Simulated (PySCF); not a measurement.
# C9H12 (2-ethyltoluene) at 3 levels

Wanted: a comparison of 3 runs (B2PLYP/def2-SVP, CAM-B3LYP/def2-SVP, wB97X/def2-SVP) of C9H12 (2-ethyltoluene). The job is set up through a Python script.

The calculation is run with PySCF 2.14.0.

**1. The system as given**

C9H12: 21 atoms, total charge 0, spin state singlet. As SMILES, `CCc1ccccc1C`. The shape is that of a PBE0-D4/def2-TZVP optimisation. This is one conformer, not always the lowest.

Some bond lengths: C1–C2 1.526 Å, C2–C3 1.502 Å, C3–C4 1.391 Å, C4–C5 1.386 Å, C5–C6 1.385 Å, C6–C7 1.386 Å, C3–C8 1.401 Å, C7–C8 1.391 Å, C8–C9 1.500 Å, C1–H10 1.092 Å, C1–H11 1.093 Å, C1–H12 1.092 Å, C2–H13 1.093 Å, C2–H14 1.094 Å, C4–H15 1.086 Å, C5–H16 1.084 Å. Some angles: C1–C2–C3 112.5°, C2–C3–C4 119.4°, C2–C3–C8 121.6°, C4–C3–C8 119.0°, C3–C4–C5 121.6°, C4–C5–C6 119.4°, C5–C6–C7 119.5°, C6–C7–C8 121.6°, C3–C8–C7 118.9°, C3–C8–C9 121.4°.

**2. A single-point energy at B2PLYP/def2-SVP (run 1)**

input.py

```python
from pyscf import gto, dft, mp

mol = gto.M(
    atom='''
C    1.640460  -0.621380  -1.831290
C    1.015440  -1.271030  -0.599660
C   -0.159610  -0.495260  -0.075800
C   -1.435370  -0.790400  -0.544490
C   -2.546330  -0.076260  -0.125640
C   -2.387530   0.956060   0.783670
C   -1.121790   1.255950   1.261570
C    0.001030   0.546930   0.846870
C    1.348800   0.896990   1.403360
H    1.985430   0.392310  -1.614870
H    2.495250  -1.199130  -2.191230
H    0.911150  -0.551620  -2.641540
H    1.774360  -1.381530   0.179640
H    0.687530  -2.282510  -0.856380
H   -1.556780  -1.603860  -1.253640
H   -3.529940  -0.327840  -0.505570
H   -3.245000   1.525220   1.124140
H   -0.997190   2.061930   1.977900
H    1.281840   1.766330   2.058580
H    1.767160   0.072150   1.988280
H    2.071080   1.126960   0.616090
''',
    max_memory=1860,
    verbose=3,
    basis='def2-svp',
    charge=0,
)

mf = dft.RKS(mol)
mf.xc = '0.53*HF + 0.47*B88, 0.73*LYP'
mf.conv_tol = 1e-10
mf.grids.level = 5
mf.kernel()
if not mf.converged:
    mf = mf.newton().run(mf.mo_coeff, mf.mo_occ)

pt = mp.MP2(mf, frozen=9).run()
etot = mf.e_tot + 0.27 * pt.e_corr
print('PT2 part  %.8f' % (0.27 * pt.e_corr))
print('E(%s) = %.9f' % ('B2PLYP', etot))
```

Started as:

```console
OMP_NUM_THREADS=1 python input.py
```

Log:

```text
converged SCF energy = -349.131382269822
E(RMP2) = -350.621009651797  E_corr = -1.48962738197451
E(SCS-RMP2) = -350.592588476891  E_corr = -1.46120620706868
PT2 part  -0.40219939
E(B2PLYP) = -349.533581663
```

It took 2 min on 1 thread of Intel Xeon at 2.70GHz, shared host; peak memory 2.5 GiB.

**3. A single-point energy at CAM-B3LYP/def2-SVP (run 2)**

calc.py

```python
from pyscf import gto, dft

system = gto.Mole()
system.atom = '''
C      3.100020    -1.174238    -3.460637
C      1.918903    -2.401899    -1.133193
C     -0.301619    -0.935906    -0.143241
C     -2.712456    -1.493640    -1.028937
C     -4.811866    -0.144111    -0.237425
C     -4.511778     1.806692     1.480922
C     -2.119876     2.373402     2.384022
C      0.001946     1.033548     1.600352
C      2.548863     1.695065     2.651966
H      3.751919     0.741358    -3.051662
H      4.715339    -2.266027    -4.140825
H      1.721824    -1.042411    -4.991787
H      3.353054    -2.610713     0.339470
H      1.299243    -4.313319    -1.618324
H     -2.941888    -3.030856    -2.369036
H     -6.670620    -0.619528    -0.955389
H     -6.132161     2.882248     2.124317
H     -1.884416     3.896483     3.737689
H      2.422327     3.337880     3.890152
H      3.339448     0.136344     3.757305
H      3.913774     2.129646     1.164241
'''
system.basis = 'def2-svp'
system.unit = 'bohr'
system.spin = 0
system.verbose = 4
system.charge = 0
system.max_memory = 1860
system.build()

mf = dft.RKS(system, xc='cam-b3lyp')
mf.grids.level = 5
mf.conv_tol = 1e-10
mf.kernel()
if not mf.converged:
    mf = mf.newton().run(mf.mo_coeff, mf.mo_occ)

e_final = mf.e_tot
print('E = %.10f Eh' % e_final)
```

Started as:

```console
OMP_NUM_THREADS=1 python calc.py
```

Log:

```text
PySCF version 2.14.0

[... 91 lines left out ...]
converged SCF energy = -349.725998105961
E = -349.7259981060 Eh
```

It took 3.2 min on 1 thread of Intel Xeon at 2.70GHz, shared host; peak memory 1.8 GiB.

**4. The energy at wB97X/def2-SVP (run 3)**

input.py

```python
from pyscf import gto, dft

mol = gto.M(
    atom='''
C        1.640460      -0.621380      -1.831290
C        1.015440      -1.271030      -0.599660
C       -0.159610      -0.495260      -0.075800
C       -1.435370      -0.790400      -0.544490
C       -2.546330      -0.076260      -0.125640
C       -2.387530       0.956060       0.783670
C       -1.121790       1.255950       1.261570
C        0.001030       0.546930       0.846870
C        1.348800       0.896990       1.403360
H        1.985430       0.392310      -1.614870
H        2.495250      -1.199130      -2.191230
H        0.911150      -0.551620      -2.641540
H        1.774360      -1.381530       0.179640
H        0.687530      -2.282510      -0.856380
H       -1.556780      -1.603860      -1.253640
H       -3.529940      -0.327840      -0.505570
H       -3.245000       1.525220       1.124140
H       -0.997190       2.061930       1.977900
H        1.281840       1.766330       2.058580
H        1.767160       0.072150       1.988280
H        2.071080       1.126960       0.616090
''',
    verbose=3,
    spin=0,
    basis='def2-svp',
    max_memory=1860,
)

calc0 = dft.RKS(mol, xc='wb97x')
calc0.grids.level = 5
calc0.conv_tol = 1e-10
calc0.kernel()
if not calc0.converged:
    calc0 = calc0.newton().run(calc0.mo_coeff, calc0.mo_occ)

etot = calc0.e_tot
print('Final energy', etot)
```

Started as:

```console
OMP_NUM_THREADS=1 python input.py
```

Log:

```text
converged SCF energy = -349.849661718483
Final energy -349.8496617184832
```

Wall time 3 min (1 thread of Intel Xeon at 2.70GHz, shared host); peak memory 1.8 GiB.

**5. Overview of the runs**

| run | level | frozen core orbitals | energy (Eh) | dipole moment (D) | HOMO energy (eV) | LUMO energy (eV) | wall time |
| --- | --- | --- | --- | --- | --- | --- | --- |
| 1 | B2PLYP/def2-SVP | 9 | -349.533582 | 0.58 | -7.41 | 1.50 | 2 min |
| 2 | CAM-B3LYP/def2-SVP | – | -349.725998 | 0.60 | -7.90 | 1.24 | 3.2 min |
| 3 | wB97X/def2-SVP | – | -349.849662 | 0.61 | -8.91 | 2.17 | 3 min |

**6. What came out**

| quantity | value |
| --- | --- |
| run 3: total energy | -349.84966 Eh |
| run 3: dipole moment | 0.61 D |
| run 3: HOMO energy | -8.91 eV |
| run 3: LUMO energy | 2.17 eV |
| run 3: HOMO–LUMO gap | 11.08 eV |

**Reading.** The dipole moment (its size) runs from 0.58 D (B2PLYP/def2-SVP) to 0.61 D (wB97X/def2-SVP). A double hybrid's value is that of its SCF part. The HOMO–LUMO gap runs from 8.92 eV (B2PLYP/def2-SVP) to 11.08 eV (wB97X/def2-SVP). Totals of different functionals can't be ranked against each other. All runs together took 8.1 min, the longest 3.2 min.
